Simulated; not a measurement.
# Hf3SnTe8: the cost of one run

Method: DFT PBE, scalar-relativistic, plane waves, PAW.

1 further run of the same task is left out (it didn't finish).

## 1. The starting structure

It takes space group C2/m (No. 12, monoclinic). Conventional cell: a = 14.053 Å, b = 8.111 Å, c = 10.164 Å, α = 90.00°, β = 133.57°, γ = 90.00°. Hf (site symmetry -1) is surrounded by 6 Te at 2.90 to 2.92 Å. Hf (site symmetry 2/m) has 6 Te at 2.90 to 2.93 Å as nearest neighbours. Sn (site symmetry 2/m) is surrounded by 6 Te at 3.00 Å. Te (site symmetry 1) is surrounded by 2 Hf at 2.90 Å and 1 Sn at 3.00 Å. Te (site symmetry m) is surrounded by 3 Hf at 2.92 to 2.93 Å. Around Te (site symmetry m) lie 2 Hf at 2.90 Å and 1 Sn at 3.00 Å.

As a file:

```
Hf Sn Te
1.0
     7.02665   -4.05572    0.00219
     7.02665    4.05572    0.00219
    -7.00749    0.00000    7.36161
Hf Sn Te
3 1 8
Direct
  0.50000 0.00000 0.00000
  0.00000 0.00000 0.00000
  0.00000 0.50000 0.00000
  0.50000 0.50000 0.00000
  0.55366 0.03522 0.76098
  0.04808 0.04808 0.76198
  0.03522 0.55366 0.76098
  0.55359 0.55359 0.76064
  0.95192 0.95192 0.23802
  0.44634 0.96478 0.23902
  0.44641 0.44641 0.23936
  0.96478 0.44634 0.23902
```

The cell was relaxed beforehand at this level, from a generated guess; it needn't be the stable form of this composition. At a tolerance of 0.05 Å it has space group C2/m (No. 12); it has 34.98 Å³/atom, an uncorrected energy of -0.62 eV/atom over the elements.

## 2. Bands, states and charges

Contents of input.yaml:

```yaml
crystal:
  lattice:
    - [7.0266508464, -4.0557190992, 0.0021944906]
    - [7.0266508464, 4.0557190992, 0.0021944906]
    - [-7.0074913641, 0.0, 7.361605771]
  atoms:
    - { symbol: Hf, position: [0.5, 0.0, 0.0] }
    - { symbol: Hf, position: [0.0, 0.0, 0.0] }
    - { symbol: Hf, position: [0.0, 0.5, 0.0] }
    - { symbol: Sn, position: [0.5, 0.5, 0.0] }
    - { symbol: Te, position: [0.5536584285, 0.0352242999, 0.7609799124] }
    - { symbol: Te, position: [0.048078846, 0.048078846, 0.7619803064] }
    - { symbol: Te, position: [0.0352242999, 0.5536584285, 0.7609799124] }
    - { symbol: Te, position: [0.5535940405, 0.5535940405, 0.7606355608] }
    - { symbol: Te, position: [0.951921154, 0.951921154, 0.2380196936] }
    - { symbol: Te, position: [0.4463415715, 0.9647757001, 0.2390200876] }
    - { symbol: Te, position: [0.4464059595, 0.4464059595, 0.2393644392] }
    - { symbol: Te, position: [0.9647757001, 0.4463415715, 0.2390200876] }
basis:
  ecutwfc: 420
kpoints:
  mp_grid: { grid: [6, 6, 6] }
  band_path:
    path:
      - [[0.0, 0.0, 0.0], [-0.40866033, 0.40866033, 0.0]]
      - [[-0.59133967, -0.40866033, 0.0], [-0.5, -0.5, 0.0], [0.0, 0.0, 0.0], [-0.5, -0.5, 0.5], [-0.74254745, -0.25745255, 0.5]]
      - [[-0.25745255, 0.25745255, 0.5], [0.0, 0.0, 0.5], [0.0, 0.0, 0.0]]
      - [[-0.5, 0.0, 0.5], [0.0, 0.0, 0.0], [-0.5, 0.0, 0.0]]
    npoints: 10
hamiltonian:
  xc: pbe
scf:
  occupations: { method: gaussian, width: 0.1 }
  n_extra_bands: 30
output:
  forces: true
  stress: true
  eigenvalues: true
  populations: true
  dos: { projected: true, de: 0.02, nscf_kmesh: { grid: [8, 8, 8] } }
  bader: false
  write_density: true
  write_potential: true
  elf: true
  volumetric_format: npy
```

Started as:

```sh
dft run input.yaml --threads 4 --pin off --max-ram 8192MiB --backend cpu --events-out ev --progress --plain --runs-dir out
```

**Question.** How long does this run take on 4 threads of Intel Xeon 6975P-C (Granite Rapids), shared host, and how much memory does it need?

About 2.6 min, with a peak of 5.4 GiB.
